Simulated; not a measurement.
# SiH4 (SMILES [H][Si]([H])([H])[H]) at r2SCAN/6-31G

Aim: the electronic atomisation energy of SiH4 at r2SCAN/6-31G, from 3 runs. 

The results are computed with an electronic-structure code.

51 further runs of the same task are left out: 51 set aside as unsound or not needed.

## Step 1: Starting point

SiH4: 5 atoms, total charge 0, spin state singlet. As SMILES, `[H][Si]([H])([H])[H]`. The coordinates come from a GFN2-xTB relaxation.

Bond lengths: Si1–H2 1.461 Å, Si1–H3 1.461 Å, Si1–H4 1.461 Å, Si1–H5 1.461 Å. Angles: H2–Si1–H3 109.5°, H2–Si1–H4 109.5°, H2–Si1–H5 109.5°, H3–Si1–H4 109.5°, H3–Si1–H5 109.5°, H4–Si1–H5 109.5°.

## Step 2: The energy at r2SCAN/6-31G

The input, run.yaml:

```yaml
crystal:
  periodic: [false, false, false]
  atoms:
    - symbol: Si
      position_ang: [0.000060, -0.000040, 0.000090]
    - symbol: H
      position_ang: [0.011300, -0.019430, 1.460880]
    - symbol: H
      position_ang: [1.373450, 0.011260, -0.497760]
    - symbol: H
      position_ang: [-0.696580, 1.196700, -0.465720]
    - symbol: H
      position_ang: [-0.688230, -1.188490, -0.497490]
basis:
  gaussian: {orbitals: 6-31G}
hamiltonian: {xc: r2scan}
accuracy: high
```

On the command line:

```console
dft run run.yaml --threads 1 --pin off --max-ram 2610MiB --events-out events.jsonl --progress --plain --runs-dir runs
```

What it wrote:

```text
Warning: RAYON_NUM_THREADS=1 ignored (pool sized by the plan → 1); use --threads N
Functional definition: r2SCAN
  name "r2SCAN"
  parameter k0 = 0.174
  parameter k1 = 0.065
  parameter a1 = 4.9479
  exchange = r2scan_x(k0 = k0, k1 = k1, a1 = a1)
  correlation = r2scan_c
483 factors; integrals over basis functions are off by at most 3.5e-9 eV
mean field evaluation 1: about -7939.8375 eV, gradient 6.7e0 eV
mean field evaluation 2: about -7940.0238 eV, gradient 2.2e0 eV
mean field evaluation 4: about -7940.0450 eV, gradient 1.4e-2 eV
mean field evaluation 8: about -7940.0382 eV, gradient 4.4e-5 eV
mean field -7940.03821358 eV, -291.7910223978 hartree, gradient 1.3e-8 eV, S^2 0.000000; 0 other end points of the search recorded, 0 dependent functions left out
reference -7940.03821426 eV, -291.7910224227 hartree; 9, 9 occupied and 12, 12 virtual orbitals, 483 factors
Total energy: -7940.03821426 eV, -291.7910224227 hartree
```

Run time: 1.2 s. Hardware: 1 thread of Intel Xeon Platinum 8488C (Sapphire Rapids), shared host; peak memory 0.14 GiB.

## Step 3: The H atom at the same level

The input, job.yaml:

```yaml
crystal:
  periodic: [false, false, false]
  atoms:
    - {symbol: H, position_ang: [0.000000, 0.000000, 0.000000]}
basis:
  gaussian:
    orbitals: 6-31G
magnetization:
  spin_polarized: true
  initial_magnetization: 1
hamiltonian:
  xc: {name: r2SCAN}
accuracy: high
```

Run the same way, it converges to -0.49823 Eh (log not shown).

## Step 4: The Si atom at the same level

The input, run.yaml:

```yaml
crystal:
  periodic: [false, false, false]
  atoms:
    - {symbol: Si, position_ang: [0.000000, 0.000000, 0.000000]}
basis:
  gaussian:
    orbitals: 6-31G
magnetization:
  spin_polarized: true
  initial_magnetization: 2
hamiltonian:
  xc: {name: r2SCAN}
accuracy: high
```

On the command line:

```console
dft run run.yaml --threads 1 --pin off --max-ram 2610MiB --events-out events.jsonl --progress --plain --runs-dir runs
```

What it wrote (excerpt; [...] marks lines left out):

```text
Warning: RAYON_NUM_THREADS=1 ignored (pool sized by the plan → 1); use --threads N
[... 7 set-up lines as earlier in the session ...]
79 factors; integrals over basis functions are off by at most 2.6e-9 eV
mean field evaluation 1: about -7872.7243 eV, gradient 1.5e0 eV
mean field evaluation 2: about -7872.7533 eV, gradient 5.4e-1 eV
mean field evaluation 4: about -7872.7506 eV, gradient 1.2e-1 eV
mean field evaluation 8: about -7872.7509 eV, gradient 2.4e-4 eV
mean field evaluation 16: about -7872.7629 eV, gradient 4.5e-1 eV
mean field evaluation 32: about -7872.7509 eV, gradient 4.4e-9 eV
mean field -7872.75092320 eV, -289.3182600853 hartree, gradient 4.4e-9 eV, S^2 2.000003; 1 other end points of the search recorded, 0 dependent functions left out
reference -7872.75092567 eV, -289.3182601760 hartree; 8, 6 occupied and 5, 7 virtual orbitals, 79 factors
Total energy: -7872.75092567 eV, -289.3182601760 hartree
```

Run time: 1.5 s. Hardware: 1 thread of Intel Xeon Platinum 8488C (Sapphire Rapids), shared host; peak memory 0.14 GiB.

## Step 5: Summary of results

At r2SCAN/6-31G:

| quantity | value |
| --- | --- |
| molecule: total energy | -291.79102 Eh |
| H atom: total energy | -0.49823 Eh |
| H atom: ⟨S²⟩ | 0.750 |
| Si atom: total energy | -289.31826 Eh |
| Si atom: ⟨S²⟩ | 2.000 |
| electronic atomisation energy | 13.058 eV |

Taking the molecule apart into free atoms costs 13.06 eV (1260 kJ/mol), before zero-point energy and without spin-orbit coupling. The basis has no polarisation functions, which makes bonds too weak.
